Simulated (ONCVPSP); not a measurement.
# Nitrogen: generating and testing an ONCV potential

Do these settings give a usable potential? It is generated, then checked for transferability, scattering, ghosts and hardness.

The numbers are computed with ONCVPSP 4.0.1 (PBE, scalar-relativistic, spin-unpolarised reference atom).

## (1) The design

The settings as typed:

```
element                 : nitrogen (N, Z = 7)
type                    : optimised norm-conserving Vanderbilt (ONCV)
frozen core             : [He]
valence charge          : 5
reference configuration : 2s1.75 2p3.25
partial waves           : 2s: rc 0.75 bohr, ncon 3, nbas 6, qcut 7.8 1/bohr, 1 projector; 2p: rc 1.65 bohr, ncon 4, nbas 7, qcut 10.2 1/bohr, 2 projectors, debl 3.6 Ha; d scattering state at 0.34 Ha: rc 1.55 bohr, ncon 4, nbas 9, qcut 5.8 1/bohr, 1 projector
local potential         : polynomial inside 0.60 bohr (lpopt 5, dvloc0 -1 Ha)
core correction         : Teter function, fcfact 4.25, rcfact 1.7
```

The nodes and maxima of the atom's own shells, from an earlier all-electron run, set the scale for the radii.

All-electron outer shells of the reference configuration (PBE, scalar-relativistic, ld1.x):

| shell | level (eV) | outermost node (bohr) | outermost maximum (bohr) |
| --- | --- | --- | --- |
| 1s | -384.93 | – | 0.15 |
| 2s | -18.70 | 0.32 | 1.02 |
| 2p | -7.20 | – | 0.98 |

## (2) Generating the potential

The input, N.dat:

```
# ATOM AND REFERENCE CONFIGURATION
# atsym  z   nc   nv     iexc    psfile
  N 7.00    1    2        4      upf
#
#   n    l    f
    1    0    2.00
    2    0    1.75
    2    1    3.25
#
# PSEUDOPOTENTIAL AND OPTIMIZATION
# lmax
    2
#
#   l,   rc,      ep,       ncon, nbas, qcut
    0    0.75    0.00    3    6    7.80
    1    1.65    0.00    4    7   10.20
    2    1.55    0.34    4    9    5.80
#
# LOCAL POTENTIAL
# lloc, lpopt,  rc(5),   dvloc0
    4    5    0.60   -1.00
#
# VANDERBILT-KLEINMAN-BYLANDER PROJECTORs
# l, nproj, debl
    0    1    0.80
    1    2    3.60
    2    1    1.40
#
# MODEL CORE CHARGE
# icmod, fcfact, rcfact
    3    4.25    1.70
#
# LOG DERIVATIVE ANALYSIS
# epsh1, epsh2, depsh
   -2.00    5.00    0.02
#
# OUTPUT GRID
# rlmax, drl
    6.00    0.01
#
# TEST CONFIGURATIONS
# ncnf
    4
# nvcnf
#   n    l    f
    2
    2    0    2.00
    2    1    3.00
#
    2
    2    0    2.00
    2    1    2.00
#
    2
    2    0    2.00
    2    1    1.00
#
    2
    2    0    1.00
    2    1    0.00
#
```

On the command line:

```console
oncvpsp.x < N.dat > N.out
```

Output in N.out (without the consistency checks and plot data):

```text
ONCVPSP  (Optimized Norm-Conservinng Vanderbilt PSeudopotential)
scalar-relativistic version 4.0.1

#   n    l    f        energy (Ha)
    1    0    2.00    -1.4146085E+01
    2    0    1.75    -6.8717340E-01
    2    1    3.25    -2.6453703E-01

Reference configufation results
  iterations    23
  all-electron total energy (Ha)   -5.43474110D+01

Begin loop to  construct optimized pseudo wave functions
and semi-local pseudopoentials for all angular momenta

Calculating optimized projector #   1

 for l=   0

    Fraction of norm inside rc  0.145433
    Optimizing pswf for qcut=   7.79 a_B^-1,  ecut=  30.36 Ha
    Residual kinetic energy error=  6.98D-04 Ha

    Energy error per electron        Cutoff
         Ha          eV             Ha
         0.01000     0.27211       19.57
         0.00100     0.02721       28.99
         0.00010     0.00272       60.69
         0.00001     0.00027      131.89

   Wellstate for l =  1  n =  5
     eigenvalue =   3.3355
     asymptotic potential =   3.8355
     half-point radius =  3.7310

Calculating optimized projector #   1

 for l=   1

    Fraction of norm inside rc  0.668359
    Optimizing pswf for qcut=  10.21 a_B^-1,  ecut=  52.12 Ha
    Residual kinetic energy error=  2.91D-09 Ha

    Energy error per electron        Cutoff
         Ha          eV             Ha
         0.01000     0.27211       19.91
         0.00100     0.02721       27.27
         0.00010     0.00272       33.34
         0.00001     0.00027       38.62

Calculating optimized projector #   2

 for l=   1

    Fraction of norm inside rc  0.127659
    Optimizing pswf for qcut=  10.21 a_B^-1,  ecut=  52.12 Ha
    Residual kinetic energy error=  8.12D-08 Ha

    Energy error per electron        Cutoff
         Ha          eV             Ha
         0.01000     0.27211       23.47
         0.00100     0.02721       31.82
         0.00010     0.00272       38.48
         0.00001     0.00027       43.80

   Wellstate for l =  2  n =  3
     eigenvalue =   0.3400
     asymptotic potential =   0.8400
     half-point radius =  6.3126

Calculating optimized projector #   1

 for l=   2

    Fraction of norm inside rc  0.013873
    Optimizing pswf for qcut=   5.80 a_B^-1,  ecut=  16.84 Ha
    Residual kinetic energy error=  6.52D-06 Ha

    Energy error per electron        Cutoff
         Ha          eV             Ha
         0.01000     0.27211        1.71
         0.00100     0.02721        5.43
         0.00010     0.00272       10.71
         0.00001     0.00027       15.85

Construct Vanderbilt / Kleinmman-Bylander projectors

B matrix Hermiticity error, ll=   1
   1   2    6.8987E-05

  Orthonormal projector coefficients -2.5588E+00 -1.3925E+00

Model core correction analysis
  based on d2Exc/dn_idn_j

d2excae - all-electron derivatives

   -5.236641D-02   -4.439307D-02
   -4.439614D-02   -4.173343D-02

d2excps - pseudofunction derivatives with no core correction

   -5.101838D-02   -4.630364D-02
   -4.630508D-02   -4.394345D-02

rms 2nd derivative error    1.870541E-03

rmatch, rhocmatch    0.4580    5.6472

Teter function model core charge with specified parameters

d2excps - pseudofunction derivatives with core correction

   -5.058849D-02   -4.489869D-02
   -4.490100D-02   -4.171594D-02

rms 2nd derivative error    9.580997E-04

Pseudoatom total energy   -9.568616

Diagnostic tests using Vanderbilt-Kleinman-Bylander pseudopotentials
  1 or more projectors used as specified by nproj input data

   l    rcore       rmatch      e in        delta e   norm test  slope test

   0   0.7525286   0.7753770  -0.6871734  -0.0000271   0.9999878   1.0000496

   1   1.6575111   1.7078368  -0.2645370  -0.0000018   1.0000148   1.0000233
   1   1.6575111   1.7078368   3.3354630   0.0000463   1.0000618   1.0000618

   2   1.5519534   1.5990740   0.3400000   0.0000092   1.0000012   1.0000012

 Testing for bound ghosts
   n   l    E NL Schr. Eq   E Basis Diag.   E Cutoff

   1   0       -0.687200       -0.484758    131.73

   2   1       -0.264539       -0.260694     80.75

 Testing for highly-localized positive-energy ghosts
       l    <radius>/rc     E Basis Diag.   E Cutoff

       2        0.978963        4.459013    141.58  WARNING - GHOST(+)

Test configuration 0

   n   l     f        eae           eps        diff
   1   0  2.0000  -14.14608470
   2   0  1.7500   -0.68717340   -0.68720047   -2.71D-05
   2   1  3.2500   -0.26453703   -0.26453879   -1.76D-06

    Total energies and differences
      AE_ref= -5.43474110D+01  AE_tst= -5.43474110D+01  dif=  0.00D+00
      PS_ref= -9.56861603D+00  PS_tst= -9.56861603D+00  dif=  0.00D+00
      PSP excitation error=  0.00D+00

Test configuration 1

   n   l     f        eae           eps        diff
   1   0  2.0000  -14.13822183
   2   0  2.0000   -0.68290674   -0.68290178    4.96D-06
   2   1  3.0000   -0.26054783   -0.26043425    1.14D-04

    Total energies and differences
      AE_ref= -5.43474110D+01  AE_tst= -5.44530351D+01  dif= -1.06D-01
      PS_ref= -9.56861603D+00  PS_tst= -9.67425746D+00  dif= -1.06D-01
      PSP excitation error=  1.74D-05

Test configuration 2

   n   l     f        eae           eps        diff
   1   0  2.0000  -14.76144207
   2   0  2.0000   -1.19296401   -1.19225178    7.12D-04
   2   1  2.0000   -0.76027961   -0.75832471    1.95D-03

    Total energies and differences
      AE_ref= -5.43474110D+01  AE_tst= -5.39535657D+01  dif=  3.94D-01
      PS_ref= -9.56861603D+00  PS_tst= -9.17555363D+00  dif=  3.93D-01
      PSP excitation error=  7.83D-04

Test configuration 3

   n   l     f        eae           eps        diff
   1   0  2.0000  -15.57681778
   2   0  2.0000   -1.80659260   -1.80256156    4.03D-03
   2   1  1.0000   -1.37852229   -1.36986014    8.66D-03

    Total energies and differences
      AE_ref= -5.43474110D+01  AE_tst= -5.28932188D+01  dif=  1.45D+00
      PS_ref= -9.56861603D+00  PS_tst= -8.11990800D+00  dif=  1.45D+00
      PSP excitation error=  5.48D-03

Test configuration 4

psatom: WARNING lschvkbb convergence error n,l,iter=   2   1   4
ea(ii),et,emin,emax -2.886333E-01 -3.174967E-01 -3.174967E-01 -3.174967E-01
run_config: WARNING for fully non-local PS atom, stg. 1
 WARNING no output for configuration 5
```

It took 2.2 s on 1 thread, shared host.

All-electron and pseudo partial waves u(r) = r·R(r), from the program's wave files:

```csv
r (bohr),2p AE,2p PS
0.082,0.0520,0.0231
0.165,0.1617,0.0901
0.248,0.2857,0.1912
0.330,0.4021,0.3109
0.413,0.5050,0.4370
0.495,0.5891,0.5529
0.578,0.6570,0.6513
0.660,0.7079,0.7244
0.742,0.7440,0.7729
0.825,0.7673,0.7993
0.908,0.7791,0.8078
0.990,0.7816,0.8035
1.072,0.7766,0.7913
1.155,0.7656,0.7740
1.238,0.7498,0.7540
1.320,0.7307,0.7324
1.402,0.7091,0.7096
1.485,0.6853,0.6854
1.568,0.6603,0.6603
1.650,0.6349,0.6348
1.733,0.6087,0.6087
1.815,0.5829,0.5829
1.898,0.5569,0.5569
1.980,0.5316,0.5316
2.062,0.5069,0.5069
2.145,0.4825,0.4825
```

Densities times 4π (e/bohr³); a dash where the program caps the true core:

```
r (bohr)  pseudo valence  true core  model core
   0.082          0.9611          –       23.17
   0.248           2.932          –       17.36
   0.413            5.13      10.05       9.607
   0.578           6.048      1.249       3.766
   0.742           5.516     0.1652      0.9719
   0.908           4.224    0.02197      0.1311
   1.072           2.983   0.003065    0.004533
   1.238           2.034  0.0004262   0.0003549
   1.402           1.381  6.189e-05   0.0002355
   1.568          0.9302  8.896e-06   7.013e-07
   1.733          0.6269  1.311e-06    2.16e-05
   1.898           0.423      2e-07   1.211e-06
   2.062          0.2871          0     2.1e-06
```

## (3) The configuration tests of the same run

1 test gave no usable energy difference (2s1 2p0).

Excitation and ionisation energies from 2s1.75 2p3.25, with the error of the potential.

| valence configuration | charge | ΔE all-electron (eV) | error AE − PS (meV) |
| --- | --- | --- | --- |
| 2s2 2p3 | 0 | -2.874 | +0.5 |
| 2s2 2p2 | +1 | 10.717 | +21 |
| 2s2 2p1 | +2 | 39.570 | +149 |

## (4) Scattering by logarithmic derivatives

Taken from the files of the generation run. The phase is arctan(r·R′/R) of the radial function R, unwrapped, with energies in Ha. A pole is an energy at which the radial function vanishes at the test radius. The pseudo phase is shifted by a multiple of π to meet the all-electron one at the reference energy. Levels narrower than the energy grid can be missing from the poles. The last column is the largest difference on the grid between −0.5 and +0.5 Ha.

| channel | radius (bohr) | reference (Ha) | poles AE | poles PS | window around the reference with phases within 0.05 rad (Ha) | largest difference near zero (rad) |
| --- | --- | --- | --- | --- | --- | --- |
| s | 0.76 | -0.69 | none | none | below 3.6 | 0.006 |
| p | 1.68 | -0.26 | 0.44 | 0.44 | the whole range | 0.000 |
| d | 1.57 | 0.34 | 4.40 | 4.11 | below 4.2 | 0.000 |

Phases (rad) along the scan:

```csv
E (Ha),s AE,s PS,p AE,p PS
-1.98,0.169,0.161,1.079,1.078
-1.62,0.055,0.051,0.968,0.968
-1.26,-0.064,-0.065,0.762,0.762
-0.90,-0.184,-0.184,0.298,0.298
-0.54,-0.303,-0.304,-0.569,-0.569
-0.18,-0.418,-0.420,-1.175,-1.175
0.18,-0.526,-0.530,-1.450,-1.450
0.54,-0.626,-0.634,-1.611,-1.611
0.90,-0.717,-0.729,-1.738,-1.738
1.26,-0.798,-0.815,-1.874,-1.874
1.62,-0.871,-0.892,-2.063,-2.063
1.98,-0.936,-0.963,-2.403,-2.404
2.34,-0.994,-1.026,-3.062,-3.063
2.70,-1.045,-1.082,-3.773,-3.773
3.06,-1.091,-1.134,-4.150,-4.150
3.42,-1.133,-1.180,-4.338,-4.338
3.78,-1.170,-1.223,-4.448,-4.448
4.14,-1.203,-1.262,-4.520,-4.520
4.50,-1.234,-1.299,-4.572,-4.572
4.86,-1.261,-1.334,-4.613,-4.613
```

## (5) Convergence and ghost test

From the same output: the cutoffs (Ha) at which the residual kinetic energy of the hardest occupied pseudo-wave falls to 1 and 0.1 mHa per electron are 29 Ha and 61 Ha.

The program's own ghost test: no bound ghost flagged; GHOST(+) flagged for d at 121.3 eV.

Cutoff (Ha) at which the first wave of each channel reaches a given error (Ha per electron):

| error | s | p | d |
| --- | --- | --- | --- |
| 1.0e-02 | 19.6 | 19.9 | 1.7 |
| 3.2e-03 | 24.5 | 23.8 | 3.2 |
| 1.0e-03 | 29.0 | 27.3 | 5.4 |
| 3.2e-04 | 34.8 | 30.5 | 8.1 |
| 1.0e-04 | 60.7 | 33.3 | 10.7 |
| 3.2e-05 | 105.9 | 36.3 | 13.4 |
| 1.0e-05 | 131.9 | 38.6 | 15.9 |

## (6) What came out

```
                                                quantity                                    value
  cutoffs for 1 and 0.1 mHa per electron, occupied waves                          29 Ha and 61 Ha
                                            bound ghosts                               none found
                                          GHOST(+) flags                              d at 121 eV
                            largest test error (AE − PS)  +149 meV, for 2s2 2p1 (1 test unsolved)
largest phase difference near zero energy, channels read                                0.006 rad
 rms error of d²Exc/dn², without and with the model core                        1.87 and 0.96 mHa
```

By total energies transferability is poor: the largest error is 149 meV on 39.6 eV, for 2s2 2p1. Of the tests 1 gave no usable energy difference, which is a warning in itself. By its cutoff, 29 Ha for the looser tolerance, it is of middling hardness. It is free of bound ghosts as far as tested. Near zero energy the phases of the channels with partial waves agree within 0.006 rad. The program also flags highly localised states, GHOST(+) (d).
